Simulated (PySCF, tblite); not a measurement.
**C₃H₁₁ClGeSi: geometry, infrared bands and NMR shifts**

Aim: predict the infrared bands and NMR shifts of C₃H₁₁ClGeSi (`C[C@H](Cl)[GeH2][CH2][SiH3]`).

Computed with tblite 0.8.0 and PySCF 2.14.0, with density-fitted response routines of our own, on a single molecule in the gas phase. Atoms count from 0, in the outputs and in this text.

## (1) Starting geometry

17 atoms, charge 0, multiplicity 1; geometry from: force field or distance geometry start.

Bonds of the start (Å): C0–C1 1.52, C1–Cl2 1.77, C1–Ge3 1.95, Ge3–C4 1.95, C4–Si5 1.87, C0–H6 1.11, C0–H7 1.12, C0–H8 1.11, C1–H9 1.10, Ge3–H10 1.55, Ge3–H11 1.56, C4–H12 1.11, C4–H13 1.11, Si5–H14 1.46, Si5–H15 1.48, Si5–H16 1.47.

## (2) Relaxing the molecule with GFN2-xTB

What the job is given:

```
{"job": {"kind": "relax", "xc": "GFN2-xTB", "basis": "xTB"}, "charge": 0, "multiplicity": 1}
C     -2.028500     0.405600     0.482600
C     -1.450900    -0.233000    -0.772700
Cl    -2.656200    -1.271100    -1.549700
Ge     0.102600    -1.322300    -0.309000
C      1.454500    -0.270700     0.620900
Si     2.020900     1.122200    -0.495400
H     -2.339000    -0.365800     1.213400
H     -2.922200     1.016200     0.213500
H     -1.286000     1.079300     0.955300
H     -1.135000     0.551200    -1.472000
H      0.707500    -1.929000    -1.596800
H     -0.352100    -2.486200     0.632600
H      1.026100     0.151700     1.558400
H      2.325200    -0.917600     0.859200
H      2.533200     0.577200    -1.753400
H      3.092200     1.874400     0.194400
H      0.900800     2.030000    -0.765800
```

The run is started by

```bash
$ OMP_NUM_THREADS=1 python probes_run.py task.json out
```

One launch serves the whole session: the jobs run in the order shown.

Output:

```text
step      E/eV     max force
  0    -550.04825    1.387
  1    -550.13028    0.781
  2    -550.16686    0.420
  3    -550.17546    0.259
  4    -550.18447    0.192
  5    -550.18769    0.160
  6    -550.19095    0.152
  7    -550.19350    0.160
  8    -550.19663    0.135
  9    -550.19895    0.115
 10    -550.20051    0.081
 11    -550.20159    0.096
 12    -550.20254    0.076
 13    -550.20330    0.072
 14    -550.20387    0.051
 15    -550.20436    0.065
 16    -550.20494    0.063
 17    -550.20573    0.071
 18    -550.20668    0.082
 19    -550.20762    0.068
 20    -550.20841    0.074
 21    -550.20908    0.067
 22    -550.20973    0.068
 23    -550.21039    0.066
 24    -550.21104    0.071
 25    -550.21169    0.062
 26    -550.21240    0.065
 27    -550.21322    0.074
 28    -550.21412    0.073
 29    -550.21495    0.064
 30    -550.21561    0.052
 31    -550.21612    0.047
 32    -550.21657    0.049
 33    -550.21698    0.057
 34    -550.21729    0.044
 35    -550.21748    0.031
 36    -550.21761    0.030
 37    -550.21773    0.024
 38    -550.21786    0.033
 39    -550.21800    0.030
 40    -550.21811    0.021
 41    -550.21819    0.022
 42    -550.21825    0.021
 43    -550.21831    0.017
 44    -550.21836    0.018
 45    -550.21841    0.022
 46    -550.21847    0.025
 47    -550.21850    0.018
 48    -550.21852    0.009
```

The steps of the relaxation: (not every step is listed)

| step | energy from step 0 (eV) | largest force (eV/Å) |
| --- | --- | --- |
| 0 | 0.0000 | 1.3866 |
| 1 | -0.0820 | 0.7808 |
| 2 | -0.1186 | 0.4202 |
| 3 | -0.1272 | 0.2590 |
| 4 | -0.1362 | 0.1920 |
| 5 | -0.1394 | 0.1604 |
| 6 | -0.1427 | 0.1524 |
| 7 | -0.1452 | 0.1605 |
| 8 | -0.1484 | 0.1350 |
| 11 | -0.1533 | 0.0955 |
| 14 | -0.1556 | 0.0511 |
| 17 | -0.1575 | 0.0711 |
| 20 | -0.1602 | 0.0741 |
| 23 | -0.1621 | 0.0663 |
| 26 | -0.1641 | 0.0651 |
| 29 | -0.1667 | 0.0635 |
| 32 | -0.1683 | 0.0493 |
| 35 | -0.1692 | 0.0311 |
| 38 | -0.1696 | 0.0329 |
| 41 | -0.1699 | 0.0216 |
| 43 | -0.1701 | 0.0175 |
| 44 | -0.1701 | 0.0180 |
| 45 | -0.1702 | 0.0219 |
| 46 | -0.1702 | 0.0250 |
| 47 | -0.1702 | 0.0176 |
| 48 | -0.1703 | 0.0091 |

Close pairs (by a distance rule), those that changed most:

| bond | before (Å) | after (Å) | change (Å) |
| --- | --- | --- | --- |
| Ge3–H11 | 1.565 | 1.509 | -0.055 |
| Ge3–H10 | 1.547 | 1.504 | -0.043 |
| C1–Ge3 | 1.953 | 1.991 | +0.038 |
| Ge3–C4 | 1.949 | 1.977 | +0.028 |
| C4–Si5 | 1.873 | 1.900 | +0.027 |
| C0–H7 | 1.115 | 1.089 | -0.026 |
| C4–H12 | 1.114 | 1.090 | -0.024 |
| C4–H13 | 1.111 | 1.088 | -0.022 |

The next job starts from the end point, and lists it.

## (3) Harmonic vibrations with GFN2-xTB

What the job is given:

```
{"job": {"kind": "ir", "xc": "GFN2-xTB", "basis": "xTB"}, "charge": 0, "multiplicity": 1}
C     -2.139904     0.437754     0.457427
C     -1.487694    -0.237301    -0.728296
Cl    -2.630334    -1.398128    -1.468642
Ge     0.108008    -1.342492    -0.286482
C      1.540824    -0.288818     0.576207
Si     2.134027     1.179680    -0.472804
H     -2.403789    -0.297677     1.215951
H     -3.043534     0.969992     0.163719
H     -1.439391     1.150900     0.892455
H     -1.273883     0.494457    -1.507974
H      0.580616    -1.979728    -1.564421
H     -0.363676    -2.461674     0.609786
H      1.179709     0.067643     1.540550
H      2.376934    -0.954211     0.783517
H      2.637298     0.695321    -1.759085
H      3.199967     1.870496     0.257399
H      1.017825     2.105815    -0.693962
```

Output:

```text
mode    cm-1     km/mol
  1      37.0      0.90
  2      43.8      0.32
  3      83.1      0.55
  4     119.9      0.03
  5     134.4      0.87
  6     191.3      2.12
  7     211.8      0.67
  8     232.4      1.21
  9     316.1      5.54
 10     412.6     32.39
 11     473.4      6.07
 12     491.5     15.00
 13     527.2     12.12
 14     615.9     97.09
 15     623.2      9.66
 16     664.5     61.97
 17     683.5    221.82
 18     722.0    259.45
 19     762.9     17.20
 20     778.1    219.14
 21     785.7    164.74
 22     796.6    485.49
 23     841.4    103.96
 24     987.5      6.26
 25     995.9      2.98
 26    1038.1     15.05
 27    1095.6      4.99
 28    1099.8     59.81
 29    1161.1      6.37
 30    1255.9      9.52
 31    1404.1     10.57
 32    1434.7      0.89
 33    1479.0      4.81
 34    1493.2      3.14
 35    1927.1    274.05
 36    2001.2    390.41
 37    2226.4    301.91
 38    2250.4    345.72
 39    2257.6    288.69
 40    2941.9     17.90
 41    2969.3     29.69
 42    2986.5     26.20
 43    2997.6     31.69
 44    3011.4     22.03
 45    3017.4     15.81
```

Which atoms move in the most intense modes:

| cm⁻¹ | km/mol | atoms |
| --- | --- | --- |
| 684 | 221.8 | C1 33 %, H11 27 % |
| 722 | 259.4 | H10 28 %, C4 21 %, H12 15 %, H13 14 % |
| 797 | 485.5 | H15 31 %, H16 28 %, Si5 15 %, H14 12 % |
| 1927 | 274.1 | H11 75 %, H10 24 % |
| 2001 | 390.4 | H10 75 %, H11 24 % |
| 2226 | 301.9 | H16 97 % |
| 2250 | 345.7 | H15 96 % |
| 2258 | 288.7 | H14 96 % |

## (4) Nuclear shieldings: PBE0/pcSseg-1

Same as in step 3 but for these lines:

```diff
@@ -1,2 +1,2 @@
-{"job": {"kind": "ir", "xc": "GFN2-xTB", "basis": "xTB"}, "charge": 0, "multiplicity": 1}
+{"job": {"kind": "nmr", "xc": "PBE0", "basis": "pcSseg-1"}, "charge": 0, "multiplicity": 1}
 C     -2.139904     0.437754     0.457427
```

Method: GIAO PBE0/pcSseg-1 NMR shielding, non-relativistic, gas phase.

Output:

```text
coarse grid: 62880 points
cycle   1  E = -2946.6050895719  dE = -4.588e-01  |g| = 9.108e-01  |ddm| = 3.672e+00
cycle   2  E = -2946.5793411538  dE =  2.575e-02  |g| = 9.299e-01  |ddm| = 1.013e+00
cycle   3  E = -2946.6774839481  dE = -9.814e-02  |g| = 9.570e-02  |ddm| = 6.359e-01
cycle   4  E = -2946.6790627766  dE = -1.579e-03  |g| = 3.910e-02  |ddm| = 1.243e-01
cycle   5  E = -2946.6794560412  dE = -3.933e-04  |g| = 6.115e-03  |ddm| = 4.066e-02
cycle   6  E = -2946.6794639442  dE = -7.903e-06  |g| = 1.887e-03  |ddm| = 8.147e-03
final grid: 129432 points
cycle   7  E = -2946.6794161828  dE =  4.115e-07  |g| = 2.377e-03  |ddm| = 4.865e-03
cycle   8  E = -2946.6794147329  dE =  1.450e-06  |g| = 3.416e-03  |ddm| = 5.327e-03
cycle   9  E = -2946.6794174753  dE = -2.742e-06  |g| = 2.473e-04  |ddm| = 3.108e-03
cycle  10  E = -2946.6794174908  dE = -1.550e-08  |g| = 3.023e-05  |ddm| = 2.889e-04
cycle  11  E = -2946.6794174909  dE = -1.019e-10  |g| = 3.952e-06  |ddm| = 2.108e-05
converged SCF energy = -2946.6794174909

GIAO shielding tensors (ppm)
atom      isotropic    diamagn.    paramagn.     s11        s22        s33       span
  0 C      162.498     247.690     -85.192    146.272    156.927    184.296     38.024
  1 C      141.350     247.792    -106.442    111.065    135.179    177.804     66.739
  2 Cl     813.070    1146.303    -333.233    620.621    755.714   1062.874    442.253
  3 Ge    1431.733    2755.654   -1323.921   1343.549   1385.835   1565.815    222.266
  4 C      197.931     255.726     -57.795    187.837    199.174    206.783     18.947
  5 Si     422.911     879.390    -456.479    397.020    405.847    465.865     68.846
  6 H       30.252      30.230       0.022     26.609     28.544     35.604      8.994
  7 H       29.777      28.811       0.966     25.207     27.087     37.036     11.829
  8 H       30.223      31.583      -1.360     24.277     29.756     36.636     12.359
  9 H       28.047      31.287      -3.240     23.507     27.472     33.162      9.655
 10 H       27.579      30.136      -2.557     20.861     23.407     38.469     17.609
 11 H       27.586      29.800      -2.214     20.821     23.556     38.382     17.560
 12 H       31.698      32.621      -0.923     26.222     29.637     39.234     13.012
 13 H       31.879      30.164       1.715     25.651     28.675     41.311     15.660
 14 H       27.778      29.031      -1.253     24.081     26.160     33.094      9.014
 15 H       27.514      28.262      -0.748     23.616     24.833     34.093     10.477
 16 H       27.884      29.885      -2.001     23.435     28.094     32.122      8.687
```

Wall time 48 s (1 thread of Arm Neoverse V1, shared host); peak memory 0.92 GiB.

The references, computed at this level on geometries of the same kind, shield at (ppm): 1H TMS 31.72, 13C TMS 186.9, 29Si TMS 349.2, 73Ge GeMe4 1331, 35Cl HCl 950. Their shielding less the atom's gives the shift. The references are single molecules in the gas phase. Atoms listed in one row are averaged.

| atoms | environment | σ (ppm) | δ (ppm) |
| --- | --- | --- | --- |
| C1 | sp3 CH bonded to Cl and Ge | 141.3 | 45.6 |
| C0 | methyl carbon | 162.5 | 24.4 |
| C4 | sp3 CH2 bonded to Ge and Si | 197.9 | -11.0 |
| H10 | hydrogen on a germanium bonded to 2 C | 27.58 | 4.14 |
| H11 | hydrogen on a germanium bonded to 2 C | 27.59 | 4.13 |
| H14, H15, H16 | hydrogen on a silicon bonded to C | 27.73 | 3.99 |
| H9 | hydrogen on an sp3 CH bonded to Cl and Ge | 28.05 | 3.67 |
| H6, H7, H8 | hydrogen on a methyl carbon | 30.08 | 1.63 |
| H12 | hydrogen on an sp3 CH2 bonded to Ge and Si | 31.70 | 0.02 |
| H13 | hydrogen on an sp3 CH2 bonded to Ge and Si | 31.88 | -0.16 |
| Cl2 | chlorine bonded to C | 813 | 137 |
| Ge3 | germanium bonded to 2 C, 2 H | 1432 | -101 |
| Si5 | silicon bonded to C, 3 H | 422.9 | -73.8 |

Charges from the same density, by scheme (e):

| atoms | Mulliken | IAO | Hirshfeld | ESP fit |
| --- | --- | --- | --- | --- |
| C0 | -0.19 | -0.41 | -0.13 | -0.34 |
| C1 | -0.54 | -0.32 | -0.07 | -0.12 |
| Cl2 | -0.12 | -0.11 | -0.07 | -0.16 |
| Ge3 | 0.45 | 0.63 | 0.32 | 0.31 |
| C4 | -0.80 | -0.79 | -0.24 | -0.37 |
| Si5 | 0.50 | 0.60 | 0.31 | 0.39 |

Mayer bond orders: C0–C1 1.00, C1–Cl2 0.96, C1–Ge3 0.82, Ge3–C4 0.95, C4–Si5 0.90.

## (5) Summary of results

| quantity | value |
| --- | --- |
| strongest single infrared mode (GFN2-xTB) | 797 cm⁻¹, 485 km/mol |
| zero-point energy (GFN2-xTB) | 75.2 kcal/mol |
| 13C shifts against TMS (PBE0/pcSseg-1) | 45.6, 24.4, -11.0 ppm |
| 1H shifts against TMS (PBE0/pcSseg-1, means over atoms taken as alike) | 4.14, 4.13, 3.99, 3.67, 1.63, 0.02, -0.16 ppm |
| 35Cl shifts against HCl (PBE0/pcSseg-1) | 137 ppm |
| 73Ge shifts against GeMe4 (PBE0/pcSseg-1) | -101 ppm |
| 29Si shifts against TMS (PBE0/pcSseg-1) | -73.8 ppm |

In words: Over 48 steps the energy fell by 0.170 eV; of the close pairs, Ge3–H11 changed most, 1.565 to 1.509 Å. All 45 modes are real, so the xTB geometry is a minimum. The strongest single mode, at 797 cm⁻¹, is carried by H15, H16, Si5, H14. Unscaled tight-binding wavenumbers are off by several per cent, some by more. Its intensities can rank the bands wrongly. At PBE0/pcSseg-1: Shielding is most anisotropic at Cl2 (span 442 ppm, paramagnetic term -333 ppm). Spin-orbit coupling is left out, which matters for shieldings and couplings at and beside the heavy atoms.
